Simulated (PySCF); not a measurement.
# C₃H₁₀Si₂: core binding energies at several levels of theory, part 2 of 4

PySCF 2.14.0. Atoms count from 0. The steps go on from the part before.

### Step 4. Core holes by ΔSCF: PBE0, X2C

The job: settings as JSON, then the geometry in Å.

```
{"job": {"kind": "xps", "xc": "PBE0"}, "charge": 0, "multiplicity": 1}
C     -1.866413    -1.736088    -0.399474
C     -1.118920    -0.932929     0.366813
Si    -0.042784     0.449507    -0.296809
C     -0.398585     2.078867     0.580459
Si     2.214086    -0.124437     0.024809
H     -1.907575    -1.618265    -1.488433
H     -2.470856    -2.547508     0.021790
H     -1.122451    -1.107370     1.452031
H     -0.303848     0.575748    -1.767906
H     -1.448619     2.378687     0.440429
H      0.245203     2.882855     0.191064
H     -0.208443     1.986488     1.661186
H      2.480469    -0.330196     1.485519
H      2.569873    -1.385968    -0.696601
H      3.121281     0.966751    -0.456567
```

Method: delta-SCF UKS PBE0, pcX-2 on the ionised atom, pcseg-1 elsewhere, spin-free X2C.

The log of the run:

```text
ground state, core basis on atom 0 (C), 159 functions
  cycle   1  E = -699.98557210  |g| = 3.59e-01
  cycle   2  E = -699.97866398  |g| = 3.90e-01
  cycle   3  E = -700.02056216  |g| = 2.68e-02
  cycle   4  E = -700.02060377  |g| = 2.63e-02
  cycle   5  E = -700.02078700  |g| = 3.84e-03
  cycle   6  E = -700.02079214  |g| = 5.97e-04
  cycle   7  E = -700.02079143  |g| = 2.08e-04
  E(ground) = -700.02103284 Eh
hole in C 1s of atom 0
  cycle   1  E = -688.78965729  |g| = 1.51e+00
  cycle   2  E = -687.84100922  |g| = 1.86e+00
  cycle   3  E = -689.26032297  |g| = 4.11e-01
  cycle   4  E = -689.33610912  |g| = 2.28e-01
  cycle   5  E = -689.36575578  |g| = 7.80e-02
  cycle   6  E = -689.36862391  |g| = 1.38e-02
  cycle   7  E = -689.36878924  |g| = 4.30e-03
  cycle   8  E = -689.36882748  |g| = 2.41e-03
  cycle   9  E = -689.36884082  |g| = 1.72e-03
  cycle  10  E = -689.36884860  |g| = 5.11e-04
  cycle  11  E = -689.36884837  |g| = 1.25e-04
  E(ion) = -689.36906398 Eh   <S^2> = 0.7814   hole on atom = 1.000   binding energy = 289.855 eV
ground state, core basis on atom 1 (C), 159 functions
  cycle   1  E = -700.02125289  |g| = 5.88e-02
  cycle   2  E = -700.02111981  |g| = 2.79e-02
  cycle   3  E = -700.02105090  |g| = 3.22e-02
  cycle   4  E = -700.02132404  |g| = 7.79e-04
  cycle   5  E = -700.02132289  |g| = 1.59e-04
  E(ground) = -700.02168100 Eh
hole in C 1s of atom 1
  cycle   1  E = -688.79951739  |g| = 1.52e+00
  cycle   2  E = -688.20296894  |g| = 1.76e+00
  cycle   3  E = -689.31684696  |g| = 3.65e-01
  cycle   4  E = -689.36251838  |g| = 1.78e-01
  cycle   5  E = -689.37837736  |g| = 3.09e-02
  cycle   6  E = -689.37899041  |g| = 8.38e-03
  cycle   7  E = -689.37908470  |g| = 4.90e-03
  cycle   8  E = -689.37915201  |g| = 2.95e-03
  cycle   9  E = -689.37919316  |g| = 1.55e-03
  cycle  10  E = -689.37920015  |g| = 5.38e-04
  cycle  11  E = -689.37920072  |g| = 1.03e-04
  E(ion) = -689.37948328 Eh   <S^2> = 0.7914   hole on atom = 1.000   binding energy = 289.589 eV
ground state, core basis on atom 2 (Si), 170 functions
  cycle   1  E = -700.08655723  |g| = 2.08e-01
  cycle   2  E = -700.08659193  |g| = 2.77e-02
  cycle   3  E = -700.08657116  |g| = 2.45e-02
  cycle   4  E = -700.08669543  |g| = 6.56e-03
  cycle   5  E = -700.08670603  |g| = 1.21e-03
  cycle   6  E = -700.08670613  |g| = 1.61e-04
  E(ground) = -700.08681195 Eh
hole in Si 1s of atom 2
  cycle   1  E = -631.23881243  |g| = 4.39e+00
  cycle   2  E = -631.54650610  |g| = 1.96e+00
  cycle   3  E = -632.06528113  |g| = 6.68e-01
  cycle   4  E = -632.27926973  |g| = 3.02e-01
  cycle   5  E = -632.32568867  |g| = 1.19e-01
  cycle   6  E = -632.33306580  |g| = 1.31e-02
  cycle   7  E = -632.33313750  |g| = 6.26e-03
  cycle   8  E = -632.33316162  |g| = 5.36e-04
  cycle   9  E = -632.33316165  |g| = 2.72e-04
  E(ion) = -632.33321437 Eh   <S^2> = 0.7519   hole on atom = 1.000   binding energy = 1843.669 eV
hole in Si 2p of atom 2
  cycle   1  E = -695.84999452  |g| = 1.23e+00
  cycle   2  E = -695.79413219  |g| = 1.02e+00
  cycle   3  E = -696.15497522  |g| = 2.48e-01
  cycle   4  E = -696.18574826  |g| = 1.17e-01
  cycle   5  E = -696.19229211  |g| = 3.95e-02
  cycle   6  E = -696.19312995  |g| = 6.70e-03
  cycle   7  E = -696.19315711  |g| = 8.86e-04
  cycle   8  E = -696.19315748  |g| = 3.69e-04
  E(ion) = -696.19320235 Eh   <S^2> = 0.7526   hole on atom = 1.002   binding energy = 105.951 eV
  2p3/2 = 105.760 eV   2p1/2 = 106.376 eV
ground state, core basis on atom 3 (C), 159 functions
  cycle   1  E = -700.01953281  |g| = 5.75e-02
  cycle   2  E = -700.01953410  |g| = 1.04e-02
  cycle   3  E = -700.01952826  |g| = 1.13e-02
  cycle   4  E = -700.01956419  |g| = 8.54e-04
  cycle   5  E = -700.01956383  |g| = 1.46e-04
  E(ground) = -700.01964879 Eh
hole in C 1s of atom 3
  cycle   1  E = -688.80848124  |g| = 1.51e+00
  cycle   2  E = -688.46016487  |g| = 1.58e+00
  cycle   3  E = -689.34724147  |g| = 2.49e-01
  cycle   4  E = -689.37031672  |g| = 9.26e-02
  cycle   5  E = -689.37468357  |g| = 3.31e-02
  cycle   6  E = -689.37522855  |g| = 9.57e-03
  cycle   7  E = -689.37528061  |g| = 2.30e-03
  cycle   8  E = -689.37528546  |g| = 9.17e-04
  cycle   9  E = -689.37528699  |g| = 3.05e-04
  E(ion) = -689.37539035 Eh   <S^2> = 0.7630   hole on atom = 1.000   binding energy = 289.645 eV
ground state, core basis on atom 4 (Si), 170 functions
  cycle   1  E = -700.08312717  |g| = 2.07e-01
  cycle   2  E = -700.08316403  |g| = 2.21e-02
  cycle   3  E = -700.08316280  |g| = 1.71e-02
  cycle   4  E = -700.08322124  |g| = 3.56e-03
  cycle   5  E = -700.08322469  |g| = 4.48e-04
  E(ground) = -700.08333972 Eh
hole in Si 1s of atom 4
  cycle   1  E = -631.23917784  |g| = 4.38e+00
  cycle   2  E = -631.71162434  |g| = 1.86e+00
  cycle   3  E = -632.20516036  |g| = 4.73e-01
  cycle   4  E = -632.30810761  |g| = 1.83e-01
  cycle   5  E = -632.32704035  |g| = 6.53e-02
  cycle   6  E = -632.32920187  |g| = 1.61e-02
  cycle   7  E = -632.32932627  |g| = 5.61e-03
  cycle   8  E = -632.32934424  |g| = 5.68e-04
  cycle   9  E = -632.32934434  |g| = 1.91e-04
  E(ion) = -632.32944277 Eh   <S^2> = 0.7520   hole on atom = 1.000   binding energy = 1843.677 eV
hole in Si 2p of atom 4
  cycle   1  E = -695.84877250  |g| = 1.22e+00
  cycle   2  E = -695.91456762  |g| = 8.96e-01
  cycle   3  E = -696.17481453  |g| = 1.37e-01
  cycle   4  E = -696.18429065  |g| = 7.27e-02
  cycle   5  E = -696.18694722  |g| = 2.73e-02
  cycle   6  E = -696.18733928  |g| = 7.30e-03
  cycle   7  E = -696.18736758  |g| = 9.10e-04
  cycle   8  E = -696.18736854  |g| = 3.86e-04
  E(ion) = -696.18744161 Eh   <S^2> = 0.7533   hole on atom = 1.002   binding energy = 106.013 eV
  2p3/2 = 105.813 eV   2p1/2 = 106.429 eV
```

Run time: 64 s. Hardware: 1 thread of Arm Neoverse V1, shared host; peak memory 0.68 GiB.

Binding energies by hole, beside the orbital energy of the ground state; the difference holds orbital relaxation and, for a density functional, its self-interaction error:

| hole | stands for | environment | ΔSCF (eV; 2p as the shell's mean) | −ε (eV) | ⟨S²⟩ |
| --- | --- | --- | --- | --- | --- |
| C1s on C0 | C0 | terminal =CH2 carbon | 289.85 | 278.6 | 0.781 |
| C1s on C1 | C1 | alkene CH | 289.59 | 278.4 | 0.791 |
| Si1s on Si2 | Si2 | silicon bonded to 2 C, Si, H | 1843.67 | 1806.4 | 0.752 |
| Si2p on Si2 | Si2 | silicon bonded to 2 C, Si, H | 105.97 | 99.3 | 0.753 |
| C1s on C3 | C3 | methyl carbon bonded to Si | 289.65 | 278.1 | 0.763 |
| Si1s on Si4 | Si4 | silicon bonded to Si, 3 H | 1843.68 | 1806.3 | 0.752 |
| Si2p on Si4 | Si4 | silicon bonded to Si, 3 H | 106.02 | 99.2 | 0.753 |

With the spin-orbit splitting: Si2 2p3/2 105.76, 2p1/2 106.38 eV; Si4 2p3/2 105.81, 2p1/2 106.43 eV. The table gives each 2p level as the mean over the whole 2p shell (two parts 2p3/2, one part 2p1/2), which differs a little from the single hole in the log.

### Step 5. X-ray photoelectron lines: PBE, X2C

The job, as its differences from that of step 4:

```diff
@@ -1,2 +1,2 @@
-{"job": {"kind": "xps", "xc": "PBE0"}, "charge": 0, "multiplicity": 1}
+{"job": {"kind": "xps", "xc": "PBE"}, "charge": 0, "multiplicity": 1}
 C     -1.866413    -1.736088    -0.399474
```

Method: delta-SCF UKS PBE, pcX-2 on the ionised atom, pcseg-1 elsewhere, spin-free X2C.

The log of the run:

```text
ground state, core basis on atom 0 (C), 159 functions
  cycle   1  E = -699.86589493  |g| = 5.32e-01
  cycle   2  E = -699.75391908  |g| = 8.14e-01
  cycle   3  E = -699.94392717  |g| = 6.77e-02
  cycle   4  E = -699.94445761  |g| = 6.30e-02
  cycle   5  E = -699.94551104  |g| = 1.44e-02
  cycle   6  E = -699.94558132  |g| = 1.77e-03
  cycle   7  E = -699.94558212  |g| = 2.77e-04
  E(ground) = -699.94589807 Eh
hole in C 1s of atom 0
  cycle   1  E = -688.72902575  |g| = 1.52e+00
  cycle   2  E = -686.87207481  |g| = 2.26e+00
  cycle   3  E = -689.07268223  |g| = 5.93e-01
  cycle   4  E = -689.14644560  |g| = 5.29e-01
  cycle   5  E = -689.30125023  |g| = 1.20e-01
  cycle   6  E = -689.30789240  |g| = 4.70e-02
  cycle   7  E = -689.30928912  |g| = 1.00e-02
  cycle   8  E = -689.30936498  |g| = 4.01e-03
  cycle   9  E = -689.30937317  |g| = 8.49e-04
  cycle  10  E = -689.30937452  |g| = 5.16e-04
  cycle  11  E = -689.30937532  |g| = 1.94e-04
  E(ion) = -689.30965338 Eh   <S^2> = 0.7713   hole on atom = 1.000   binding energy = 289.427 eV
ground state, core basis on atom 1 (C), 159 functions
  cycle   1  E = -699.94562616  |g| = 7.34e-02
  cycle   2  E = -699.94498202  |g| = 5.27e-02
  cycle   3  E = -699.94435377  |g| = 7.08e-02
  cycle   4  E = -699.94573261  |g| = 5.27e-03
  cycle   5  E = -699.94573968  |g| = 4.93e-04
  E(ground) = -699.94620787 Eh
hole in C 1s of atom 1
  cycle   1  E = -688.73671471  |g| = 1.53e+00
  cycle   2  E = -685.95755367  |g| = 2.42e+00
  cycle   3  E = -688.98694677  |g| = 6.56e-01
  cycle   4  E = -689.15190964  |g| = 5.56e-01
  cycle   5  E = -689.29345659  |g| = 2.04e-01
  cycle   6  E = -689.31591395  |g| = 4.31e-02
  cycle   7  E = -689.31710146  |g| = 1.09e-02
  cycle   8  E = -689.31718763  |g| = 2.45e-03
  cycle   9  E = -689.31719563  |g| = 1.59e-03
  cycle  10  E = -689.31719776  |g| = 8.95e-04
  cycle  11  E = -689.31719911  |g| = 2.16e-04
  E(ion) = -689.31756426 Eh   <S^2> = 0.7752   hole on atom = 1.000   binding energy = 289.220 eV
ground state, core basis on atom 2 (Si), 170 functions
  cycle   1  E = -700.01159213  |g| = 2.67e-01
  cycle   2  E = -700.01157015  |g| = 4.26e-02
  cycle   3  E = -700.01139784  |g| = 4.27e-02
  cycle   4  E = -700.01172396  |g| = 1.64e-02
  cycle   5  E = -700.01178997  |g| = 4.46e-03
  cycle   6  E = -700.01179587  |g| = 6.98e-04
  cycle   7  E = -700.01179603  |g| = 1.38e-04
  E(ground) = -700.01195142 Eh
hole in Si 1s of atom 2
  cycle   1  E = -631.19670574  |g| = 4.42e+00
  cycle   2  E = -630.77921121  |g| = 2.48e+00
  cycle   3  E = -631.35732784  |g| = 1.17e+00
  cycle   4  E = -632.06714920  |g| = 6.10e-01
  cycle   5  E = -632.22553988  |g| = 3.65e-01
  cycle   6  E = -632.29891924  |g| = 4.16e-02
  cycle   7  E = -632.29950548  |g| = 2.57e-02
  cycle   8  E = -632.29990813  |g| = 3.81e-03
  cycle   9  E = -632.29991730  |g| = 1.28e-03
  cycle  10  E = -632.29991753  |g| = 4.70e-04
  E(ion) = -632.30000672 Eh   <S^2> = 0.7515   hole on atom = 1.000   binding energy = 1842.536 eV
hole in Si 2p of atom 2
  cycle   1  E = -695.78403049  |g| = 1.24e+00
  cycle   2  E = -695.27784883  |g| = 1.42e+00
  cycle   3  E = -695.99556195  |g| = 4.54e-01
  cycle   4  E = -696.08820391  |g| = 2.69e-01
  cycle   5  E = -696.12399998  |g| = 1.01e-01
  cycle   6  E = -696.12965731  |g| = 2.28e-02
  cycle   7  E = -696.12997503  |g| = 2.56e-03
  cycle   8  E = -696.12997806  |g| = 1.54e-03
  cycle   9  E = -696.12997966  |g| = 3.98e-04
  E(ion) = -696.13005860 Eh   <S^2> = 0.7516   hole on atom = 1.002   binding energy = 105.632 eV
  2p3/2 = 105.440 eV   2p1/2 = 106.064 eV
ground state, core basis on atom 3 (C), 159 functions
  cycle   1  E = -699.94423060  |g| = 7.23e-02
  cycle   2  E = -699.94416489  |g| = 2.13e-02
  cycle   3  E = -699.94407782  |g| = 2.76e-02
  cycle   4  E = -699.94430028  |g| = 3.23e-03
  cycle   5  E = -699.94430424  |g| = 2.86e-04
  E(ground) = -699.94441584 Eh
hole in C 1s of atom 3
  cycle   1  E = -688.74415879  |g| = 1.52e+00
  cycle   2  E = -687.74991470  |g| = 2.01e+00
  cycle   3  E = -689.23641427  |g| = 3.83e-01
  cycle   4  E = -689.25467954  |g| = 3.03e-01
  cycle   5  E = -689.30685413  |g| = 1.04e-01
  cycle   6  E = -689.31224810  |g| = 3.40e-02
  cycle   7  E = -689.31289438  |g| = 5.70e-03
  cycle   8  E = -689.31291206  |g| = 1.79e-03
  cycle   9  E = -689.31291387  |g| = 3.06e-04
  E(ion) = -689.31305882 Eh   <S^2> = 0.7606   hole on atom = 1.000   binding energy = 289.294 eV
ground state, core basis on atom 4 (Si), 170 functions
  cycle   1  E = -700.00828816  |g| = 2.65e-01
  cycle   2  E = -700.00831918  |g| = 3.51e-02
  cycle   3  E = -700.00827076  |g| = 2.92e-02
  cycle   4  E = -700.00840976  |g| = 8.69e-03
  cycle   5  E = -700.00843336  |g| = 2.18e-03
  cycle   6  E = -700.00843404  |g| = 7.04e-04
  cycle   7  E = -700.00843436  |g| = 1.39e-04
  E(ground) = -700.00859106 Eh
hole in Si 1s of atom 4
  cycle   1  E = -631.19655403  |g| = 4.42e+00
  cycle   2  E = -629.70304229  |g| = 2.73e+00
  cycle   3  E = -627.59597657  |g| = 2.05e+00
  cycle   4  E = -631.42812718  |g| = 1.04e+00
  cycle   5  E = -632.23272729  |g| = 3.20e-01
  cycle   6  E = -632.26697144  |g| = 2.15e-01
  cycle   7  E = -632.29292043  |g| = 6.96e-02
  cycle   8  E = -632.29523952  |g| = 2.71e-02
  cycle   9  E = -632.29552404  |g| = 1.73e-02
  cycle  10  E = -632.29569320  |g| = 3.13e-03
  cycle  11  E = -632.29569945  |g| = 7.52e-04
  cycle  12  E = -632.29569942  |g| = 2.03e-04
  E(ion) = -632.29583394 Eh   <S^2> = 0.7515   hole on atom = 1.000   binding energy = 1842.558 eV
hole in Si 2p of atom 4
  cycle   1  E = -695.78222831  |g| = 1.23e+00
  cycle   2  E = -695.38296081  |g| = 1.31e+00
  cycle   3  E = -696.03469305  |g| = 3.51e-01
  cycle   4  E = -696.10536809  |g| = 1.77e-01
  cycle   5  E = -696.11543059  |g| = 1.21e-01
  cycle   6  E = -696.12337883  |g| = 3.21e-02
  cycle   7  E = -696.12398987  |g| = 3.56e-03
  cycle   8  E = -696.12399812  |g| = 1.26e-03
  cycle   9  E = -696.12399899  |g| = 4.51e-04
  E(ion) = -696.12409853 Eh   <S^2> = 0.7520   hole on atom = 1.002   binding energy = 105.702 eV
  2p3/2 = 105.501 eV   2p1/2 = 106.123 eV
```

Run time: 33 s. Hardware: 1 thread of Arm Neoverse V1, shared host; peak memory 0.67 GiB.

Binding energies by hole, beside the orbital energy of the ground state; the difference holds orbital relaxation and, for a density functional, its self-interaction error:

| hole | stands for | environment | ΔSCF (eV; 2p as the shell's mean) | −ε (eV) | ⟨S²⟩ |
| --- | --- | --- | --- | --- | --- |
| C1s on C0 | C0 | terminal =CH2 carbon | 289.43 | 269.3 | 0.771 |
| C1s on C1 | C1 | alkene CH | 289.22 | 269.1 | 0.775 |
| Si1s on Si2 | Si2 | silicon bonded to 2 C, Si, H | 1842.54 | 1783.2 | 0.751 |
| Si2p on Si2 | Si2 | silicon bonded to 2 C, Si, H | 105.65 | 93.8 | 0.752 |
| C1s on C3 | C3 | methyl carbon bonded to Si | 289.29 | 268.9 | 0.761 |
| Si1s on Si4 | Si4 | silicon bonded to Si, 3 H | 1842.56 | 1783.2 | 0.752 |
| Si2p on Si4 | Si4 | silicon bonded to Si, 3 H | 105.71 | 93.8 | 0.752 |

With the spin-orbit splitting: Si2 2p3/2 105.44, 2p1/2 106.06 eV; Si4 2p3/2 105.50, 2p1/2 106.12 eV. The table gives each 2p level as the mean over the whole 2p shell (two parts 2p3/2, one part 2p1/2), which differs a little from the single hole in the log.

### Step 6. Core holes by ΔSCF: HF, X2C

The job, as its differences from that of step 5:

```diff
@@ -1,2 +1,2 @@
-{"job": {"kind": "xps", "xc": "PBE"}, "charge": 0, "multiplicity": 1}
+{"job": {"kind": "xps", "xc": "HF"}, "charge": 0, "multiplicity": 1}
 C     -1.866413    -1.736088    -0.399474
```

Method: delta-SCF UKS HF, pcX-2 on the ionised atom, pcseg-1 elsewhere, spin-free X2C.

The log of the run:

```text
ground state, core basis on atom 0 (C), 159 functions
  cycle   1  E = -698.30600241  |g| = 3.49e-01
  cycle   2  E = -698.36134330  |g| = 9.57e-02
  cycle   3  E = -698.36629254  |g| = 2.21e-02
  cycle   4  E = -698.36651808  |g| = 5.41e-03
  cycle   5  E = -698.36653438  |g| = 1.90e-03
  cycle   6  E = -698.36653646  |g| = 5.93e-04
  cycle   7  E = -698.36653666  |g| = 1.61e-04
  E(ground) = -698.36653666 Eh
hole in C 1s of atom 0
  cycle   1  E = -687.11823005  |g| = 1.49e+00
  cycle   2  E = -687.43545941  |g| = 8.78e-01
  cycle   3  E = -687.69180204  |g| = 1.23e-01
  cycle   4  E = -687.70013337  |g| = 3.80e-02
  cycle   5  E = -687.70151542  |g| = 2.22e-02
  cycle   6  E = -687.70290853  |g| = 1.45e-02
  cycle   7  E = -687.70385294  |g| = 1.08e-02
  cycle   8  E = -687.70458583  |g| = 7.08e-03
  cycle   9  E = -687.70501003  |g| = 3.08e-03
  cycle  10  E = -687.70506789  |g| = 1.04e-03
  cycle  11  E = -687.70507168  |g| = 4.21e-04
  E(ion) = -687.70507168 Eh   <S^2> = 0.9214   hole on atom = 1.000   binding energy = 290.113 eV
ground state, core basis on atom 1 (C), 159 functions
  cycle   1  E = -698.36816718  |g| = 2.62e-02
  cycle   2  E = -698.36823205  |g| = 5.11e-03
  cycle   3  E = -698.36823754  |g| = 3.07e-03
  cycle   4  E = -698.36823981  |g| = 3.29e-04
  E(ground) = -698.36823981 Eh
hole in C 1s of atom 1
  cycle   1  E = -687.13899055  |g| = 1.50e+00
  cycle   2  E = -687.43698578  |g| = 9.02e-01
  cycle   3  E = -687.71124713  |g| = 1.33e-01
  cycle   4  E = -687.71986801  |g| = 3.61e-02
  cycle   5  E = -687.72108159  |g| = 2.14e-02
  cycle   6  E = -687.72249253  |g| = 1.60e-02
  cycle   7  E = -687.72393525  |g| = 1.27e-02
  cycle   8  E = -687.72527517  |g| = 8.46e-03
  cycle   9  E = -687.72596776  |g| = 3.54e-03
  cycle  10  E = -687.72601806  |g| = 1.18e-03
  cycle  11  E = -687.72602396  |g| = 3.73e-04
  E(ion) = -687.72602396 Eh   <S^2> = 0.9884   hole on atom = 1.000   binding energy = 289.589 eV
ground state, core basis on atom 2 (Si), 170 functions
  cycle   1  E = -698.43486491  |g| = 7.30e-02
  cycle   2  E = -698.43507513  |g| = 7.75e-03
  cycle   3  E = -698.43508843  |g| = 2.90e-03
  cycle   4  E = -698.43509097  |g| = 8.16e-04
  cycle   5  E = -698.43509131  |g| = 2.47e-04
  E(ground) = -698.43509131 Eh
hole in Si 1s of atom 2
  cycle   1  E = -629.50443708  |g| = 4.32e+00
  cycle   2  E = -630.44293170  |g| = 1.04e+00
  cycle   3  E = -630.56703031  |g| = 1.14e-01
  cycle   4  E = -630.57209690  |g| = 3.46e-02
  cycle   5  E = -630.57274455  |g| = 7.74e-03
  cycle   6  E = -630.57280515  |g| = 3.56e-03
  cycle   7  E = -630.57282457  |g| = 1.74e-03
  cycle   8  E = -630.57283297  |g| = 1.01e-03
  cycle   9  E = -630.57283668  |g| = 6.36e-04
  cycle  10  E = -630.57283866  |g| = 5.15e-04
  cycle  11  E = -630.57283999  |g| = 4.95e-04
  E(ion) = -630.57283999 Eh   <S^2> = 0.7552   hole on atom = 1.000   binding energy = 1846.626 eV
hole in Si 2p of atom 2
  cycle   1  E = -694.21571495  |g| = 1.21e+00
  cycle   2  E = -694.50249308  |g| = 4.37e-01
  cycle   3  E = -694.54993196  |g| = 4.71e-02
  cycle   4  E = -694.55118719  |g| = 2.18e-02
  cycle   5  E = -694.55151491  |g| = 6.95e-03
  cycle   6  E = -694.55159309  |g| = 3.85e-03
  cycle   7  E = -694.55162479  |g| = 1.89e-03
  cycle   8  E = -694.55163556  |g| = 1.02e-03
  cycle   9  E = -694.55163931  |g| = 7.30e-04
  cycle  10  E = -694.55164184  |g| = 6.65e-04
  cycle  11  E = -694.55164464  |g| = 6.38e-04
  cycle  12  E = -694.55165053  |g| = 5.91e-04
  cycle  13  E = -694.55166289  |g| = 4.78e-04
  E(ion) = -694.55166289 Eh   <S^2> = 0.7621   hole on atom = 1.002   binding energy = 105.673 eV
  2p3/2 = 105.483 eV   2p1/2 = 106.077 eV
ground state, core basis on atom 3 (C), 159 functions
  cycle   1  E = -698.36554009  |g| = 2.41e-02
  cycle   2  E = -698.36560222  |g| = 3.16e-03
  cycle   3  E = -698.36560603  |g| = 1.07e-03
  cycle   4  E = -698.36560650  |g| = 3.50e-04
  E(ground) = -698.36560650 Eh
hole in C 1s of atom 3
  cycle   1  E = -687.14760635  |g| = 1.49e+00
  cycle   2  E = -687.51248902  |g| = 7.65e-01
  cycle   3  E = -687.70650455  |g| = 9.83e-02
  cycle   4  E = -687.71074799  |g| = 2.05e-02
  cycle   5  E = -687.71134085  |g| = 1.26e-02
  cycle   6  E = -687.71166464  |g| = 6.17e-03
  cycle   7  E = -687.71175135  |g| = 2.10e-03
  cycle   8  E = -687.71175994  |g| = 7.89e-04
  cycle   9  E = -687.71176112  |g| = 4.65e-04
  E(ion) = -687.71176112 Eh   <S^2> = 0.7846   hole on atom = 1.000   binding energy = 289.906 eV
ground state, core basis on atom 4 (Si), 170 functions
  cycle   1  E = -698.43104126  |g| = 7.22e-02
  cycle   2  E = -698.43120571  |g| = 6.64e-03
  cycle   3  E = -698.43121508  |g| = 2.13e-03
  cycle   4  E = -698.43121654  |g| = 5.99e-04
  cycle   5  E = -698.43121675  |g| = 1.27e-04
  E(ground) = -698.43121675 Eh
hole in Si 1s of atom 4
  cycle   1  E = -629.50374485  |g| = 4.32e+00
  cycle   2  E = -630.46538407  |g| = 1.01e+00
  cycle   3  E = -630.56456806  |g| = 7.77e-02
  cycle   4  E = -630.56617137  |g| = 1.45e-02
  cycle   5  E = -630.56631143  |g| = 5.28e-03
  cycle   6  E = -630.56635274  |g| = 2.84e-03
  cycle   7  E = -630.56636869  |g| = 1.52e-03
  cycle   8  E = -630.56637537  |g| = 8.09e-04
  cycle   9  E = -630.56637743  |g| = 3.93e-04
  E(ion) = -630.56637743 Eh   <S^2> = 0.7551   hole on atom = 1.000   binding energy = 1846.696 eV
hole in Si 2p of atom 4
  cycle   1  E = -694.21443186  |g| = 1.20e+00
  cycle   2  E = -694.51511588  |g| = 3.97e-01
  cycle   3  E = -694.54295597  |g| = 2.83e-02
  cycle   4  E = -694.54357215  |g| = 1.20e-02
  cycle   5  E = -694.54372514  |g| = 5.89e-03
  cycle   6  E = -694.54379949  |g| = 3.11e-03
  cycle   7  E = -694.54382243  |g| = 1.50e-03
  cycle   8  E = -694.54382874  |g| = 7.76e-04
  cycle   9  E = -694.54383070  |g| = 4.53e-04
  E(ion) = -694.54383070 Eh   <S^2> = 0.7624   hole on atom = 1.002   binding energy = 105.781 eV
  2p3/2 = 105.585 eV   2p1/2 = 106.179 eV
```

It took 40 s on 1 thread of Arm Neoverse V1, shared host; peak memory 0.65 GiB.

The holes in one table. −ε is the ground-state orbital energy:

| hole | stands for | environment | ΔSCF (eV; 2p as the shell's mean) | −ε (eV) | ⟨S²⟩ |
| --- | --- | --- | --- | --- | --- |
| C1s on C0 | C0 | terminal =CH2 carbon | 290.11 (doubtful) | 306.1 | 0.921 |
| C1s on C1 | C1 | alkene CH | 289.59 (doubtful) | 305.6 | 0.988 |
| Si1s on Si2 | Si2 | silicon bonded to 2 C, Si, H | 1846.63 | 1875.7 | 0.755 |
| Si2p on Si2 | Si2 | silicon bonded to 2 C, Si, H | 105.68 | 114.8 | 0.762 |
| C1s on C3 | C3 | methyl carbon bonded to Si | 289.91 | 305.2 | 0.785 |
| Si1s on Si4 | Si4 | silicon bonded to Si, 3 H | 1846.70 | 1875.6 | 0.755 |
| Si2p on Si4 | Si4 | silicon bonded to Si, 3 H | 105.78 | 114.7 | 0.762 |

Doubtful: the ion did not converge, its hole moved, or its ⟨S²⟩ is well above 0.75.

With the spin-orbit splitting: Si2 2p3/2 105.48, 2p1/2 106.08 eV; Si4 2p3/2 105.58, 2p1/2 106.18 eV. The table gives each 2p level as the mean over the whole 2p shell (two parts 2p3/2, one part 2p1/2), which differs a little from the single hole in the log.

(Continued in part 3 of 4.)
